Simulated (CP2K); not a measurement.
The system is NiMoIrPdW.

```xyz
5
Lattice="2.7401 0.0000 0.0000 0.0000 2.7401 0.0000 1.3700 -1.3700 9.7165" Properties=species:S:1:pos:R:3 pbc="T T T"
Ni    1.3700    1.3700    5.8567
Mo    2.7401    0.0000    7.5940
Pd    2.7401    0.0000    4.0207
Ir    1.3700    1.3700    1.9542
W     2.7401    0.0000    0.0845
```

The cell was built by a generator and needn't be a form met in nature.

Base run:

```yaml
Program: CP2K 2026.2
Functional: PBEsol
Potentials_or_basis: GTH_POTENTIALS Ni GTH-PBE-q18, Pd GTH-PBE-q18, Ir GTH-PBE-q17, W GTH-PBE-q14; POTENTIAL_UZH Mo GTH-PBE-q14; TZVP-MOLOPT-SR-GTH, TZVP-MOLOPT-PBE-GTH basis
Density_cutoff: 13606 eV
k_mesh: 10 × 10 × 10
Occupations: fermi-dirac, width 0.05 eV
Spin: collinear spin, ferromagnetic start
Starting_moments: "[1.0, 1.0, 0.0, 0.6, 0.0] μB"
```

Its results: pressure -9.0 GPa; largest force 0.276 eV/Å.

The run is repeated on the same cell with these changes: functional from PBEsol to LDA. What comes out?

Pressure -13.7 GPa; largest force 0.343 eV/Å.

LDA binds more tightly than PBEsol, so the same cell stands under less pressure.

Caveats: the potentials were made for another functional, which shifts forces and pressure; the basis of atomic orbitals isn't converged, which shifts pressures, moduli and gaps.

Wall-clock times with 5 atoms in the input: LDA band structure, 3.9 min; PBEsol band structure, 4.4 min. They ran on 5 MPI ranks of Intel Xeon 6975P-C (Granite Rapids). Launch command: `OMP_NUM_THREADS=1 mpirun -n 5 cp2k.psmp -i nimoirpdw_bands.inp -o nimoirpdw_bands.out`. Each time covers all that its run computed. The hosts were shared with other jobs.
